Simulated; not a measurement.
# SrCl: what a guessed cell relaxes into, part 2 of 2

Aim: relax a trial structure of SrCl and see where it ends.

DFT PBE, scalar-relativistic, plane waves, PAW. The steps go on from the part before.

**4. Relaxation repeated from the relaxed cell**

Input file input.yaml:

```yaml
crystal:
  lattice:
    - [0.0, 3.0772214943, 3.0789075373]
    - [3.074546835, 0.0, 3.0789075373]
    - [3.074546835, 3.0772214943, 0.0]
  atoms:
    - { symbol: Sr, position: [0.0, 0.0, 0.0] }
    - { symbol: Cl, position: [0.5, 0.5, 0.5] }
basis:
  ecutwfc: 420
kpoints:
  mp_grid: { grid: [16, 16, 16] }
hamiltonian:
  xc: pbe
scf:
  occupations: { method: gaussian, width: 0.1 }
output:
  forces: true
  stress: true
  eigenvalues: true
relax:
  adjacent_minimum: "off"
  f_tol: 0.01
  max_steps: 80
  cell: { stress_tol: 0.05 }
```

On the command line:

```bash
> dft run input.yaml --threads 1 --pin off --max-ram 2560MiB --backend cpu --events-out ev --progress --plain --runs-dir out
```

What it wrote, shortened:

```text
Warning: RAYON_NUM_THREADS=1 ignored (pool sized by the plan → 1); use --threads N
[...]
Pseudopotentials: kind: paw
Pseudopotential: Sr, paw, valence charge 10, recommended cutoff 420 eV (normal), Sr.paw
Pseudopotential: Cl, paw, valence charge 7, recommended cutoff 420 eV (normal), Cl.paw
Functional definition: PBE
[...]
Crystal: 2 atoms, lattice volume = 58.259 Å³
Basis set: ecut = 420 eV, 1139 PW (Γ), exchange–correlation on 60×60×60 points (8 copies of the dense FFT grid, shifted against one another)
Bands: 13, of which v1, the nominal top of the filled ones, is band 9 counted from 1 (8 counted from 0)
Symmetry: 8 space group operations
Space group: Fmmm (ITA 69), of the structure as read, at distance tolerance 3.9e-5 Å
k-points: 621 of 4096
[...]
SCF iter   1: F=—  HF=-4626.804460 eV  |F-HF|=—  |Δ(HF+E_count)|=         —  Δρ=1.45e-3  dr2=2.22e-3  ethr=1.77e-3  ⟨swp⟩=9.3  Hψ=62011  notcnv=0
[...]
  atom   1  Sr     0.00000000     0.00000000     0.00000000
  atom   2  Cl     0.00000000     0.00000000     0.00000000
[...]
--- Stress (GPa, compression-positive) ---
        0.017264       0.000000       0.000000
        0.000000      -0.014387       0.000000
        0.000000       0.000000      -0.034069
  P = ⅓ Tr σ = -0.0104 GPa (-0.104 kbar)
--- Band table (eV; the first three rows and the last of 621) ---
  k-point 0: bands = ["-28.1763", "-10.1440", "-10.1437", "-10.1436", "-9.4852", "2.7152", "2.7153", "2.7154", "7.2726", "9.7016", "9.7056", "9.7121", "10.6055"]
[...]
--- Relaxed structure (1 steps of the walk, 1 accepted, 1 SCFs on fresh bases) ---
  F+E_penalty+E_count = -4626.80532742 eV   max|allowed force component| = 5.916e-30 eV/Å   (the final SCF, on the basis selected at the relaxed cell)
  cell:  # Å, volume = 58.2595 Å³
    - [0.0, 3.0772214943, 3.0789075373]
    - [3.074546835, 0.0, 3.0789075373]
    - [3.074546835, 3.0772214943, 0.0]
  atoms:
    - { symbol: Sr, position: [0.0, 0.0, 0.0] }
    - { symbol: Cl, position: [0.49999999999999994, 0.49999999999999994, 0.5] }
```

It took 29 s on 1 thread of Intel Xeon 6975P-C (Granite Rapids), shared host; peak memory 0.75 GiB.

Step by step:

```
step  E - E(step 1) (eV/cell)  largest force component (eV/Å)  pressure (GPa)  volume (Å³)
   1                   0.0000                          0.0000           -0.01        58.26
   2                   0.0000                          0.0000           -0.01        58.26
```

Step 1 is the start. Step 2 repeats the geometry before it on a plane-wave basis chosen anew for that cell, so its energy need not be comparable with the rows above.

Lengths and angles in the start's conventional setting:

|  | before | after | change |
| --- | --- | --- | --- |
| a (Å) | 6.149 | 6.149 | 0.0 % |
| b (Å) | 6.154 | 6.154 | 0.0 % |
| c (Å) | 6.158 | 6.158 | 0.0 % |
| volume (Å³/atom) | 29.13 | 29.13 | 0.0 % |
| shortest distance (Å) | 3.075 | 3.075 | 0.0 % |
| space group (0.01 Å) | Fm-3m | Fm-3m | same |

**5. Variant: ecutwfc 200 eV, preconditioner local_kerker**

Changes to input.yaml since step 4:

```diff
@@ -9,3 +9,3 @@
 basis:
-  ecutwfc: 420
+  ecutwfc: "200 eV"
 kpoints:
@@ -16,6 +16,7 @@
   occupations: { method: gaussian, width: 0.1 }
+  mixing: { preconditioner: local_kerker }
 output:
   forces: true
+  eigenvalues: true
   stress: true
-  eigenvalues: true
 relax:
```

On the command line:

```bash
> dft run input.yaml --threads 1 --pin off --max-ram 2560MiB --backend cpu --events-out ev --progress --plain --runs-dir out
```

What it wrote, shortened:

```text
Warning: basis.ecutwfc = 200 eV is below the records' recommended 420 eV, and the density's cutoff is lower with it unless basis.ecutrho_ratio is high enough to keep the records' density cutoff: compare with a run at a higher cutoff
Warning: RAYON_NUM_THREADS=1 ignored (pool sized by the plan → 1); use --threads N
[...]
[... 4 set-up lines as earlier in the session ...]
[...]
Crystal: 2 atoms, lattice volume = 58.259 Å³
Basis set: ecut = 200 eV, 339 PW (Γ), exchange–correlation on 48×48×48 points (8 copies of the dense FFT grid, shifted against one another)
Bands: 13, of which v1, the nominal top of the filled ones, is band 9 counted from 1 (8 counted from 0)
[... 2 set-up lines as earlier in the session ...]
k-points: 621 of 4096
[...]
E sigma→0 (E₀):  -4626.066433 eV
Entropy (-TS):   -0.007186 eV (-3.593 meV/atom)
Fermi energy:    9.069273 eV
[...]
--- Forces (eV/Å), atoms counted from 1 ---
  atom   1  Sr     0.00000000     0.00000000     0.00000000
  atom   2  Cl     0.00000000     0.00000000    -0.00000000
[...]
--- Stress (GPa, compression-positive) ---
        0.023261       0.000000       0.000000
        0.000000      -0.011973       0.000000
        0.000000       0.000000      -0.032316
  P = ⅓ Tr σ = -0.0070 GPa (-0.070 kbar)
--- Band table (eV; the first three rows and the last of 621) ---
  k-point 0: bands = ["-28.3110", "-10.1948", "-10.1941", "-10.1937", "-9.5105", "2.7666", "2.7669", "2.7671", "7.2588", "9.7944", "9.7988", "9.8057", "10.7026"]
[...]
--- Relaxed structure (1 steps of the walk, 1 accepted, 1 SCFs on fresh bases) ---
  F+E_penalty+E_count = -4626.07002641 eV   max|allowed force component| = 7.100e-30 eV/Å   (the final SCF, on the basis selected at the relaxed cell)
  cell:  # Å, volume = 58.2595 Å³
    - [0.0, 3.0772214943, 3.0789075373]
    - [3.074546835, 0.0, 3.0789075373]
    - [3.074546835, 3.0772214943, 0.0]
  atoms:
    - { symbol: Sr, position: [0.0, 0.0, 0.0] }
    - { symbol: Cl, position: [0.49999999999999994, 0.49999999999999994, 0.5] }
```

Wall time 12 s (1 thread of Intel Xeon 6975P-C (Granite Rapids), shared host); peak memory 0.51 GiB.

| run | ending | energy change | pressure (GPa) | gap (eV) | force (eV/Å) | cycles | time |
| --- | --- | --- | --- | --- | --- | --- | --- |
| step 4 | converged | 0 | 0.0 | 0.00 | 0.00 | - | 29 s |
| variant | converged | +367.7 meV/atom | 0.0 | 0.00 | 0.00 | - | 12 s |

Changing the cutoff and mixing moves the energy by +367.7 meV/atom. Mixing only sets the path, so the shift comes from the other change. The lower cutoff gives the higher energy: the smaller basis describes the state less well. The log warns that the cutoff is under what these potentials recommend, so the shift is basis error. Cost: 12 s against 29 s. These settings are too coarse to quote as the system's properties.

**6. Summary of results**

This closing draws on all 2 parts. Changes of volume or cell count from the first structure of part 1.

```
                                                              quantity                                                                      value
                                symmetry at the end (tolerance 0.05 Å)                                                space group Fm-3m (No. 225)
                                                     conventional cell  a = 6.154 Å, b = 6.154 Å, c = 6.154 Å, α = 90.00°, β = 90.00°, γ = 90.00°
                                                                volume                                                              29.13 Å³/atom
energy over the elements (uncorrected; H, N, O, F and Cl as molecules)                                                              -1.57 eV/atom
                                                       gap on the mesh                                                               none (metal)
```

**Reading.** The symmetry goes from space group Fmmm (No. 69) to space group Fm-3m (No. 225) (read at 0.05 Å; 0.001 Å gives Fmmm (No. 69)), and the volume per atom shrinks by 6.4 % from the first guess. A negative formation energy is needed for stability but isn't enough; other structures and compounds were not set against it here. No finished test with a distortion of lower symmetry is shown, so the end may be a saddle point. Spin polarisation is off in the runs that give these values; a magnetic solution could lie lower.
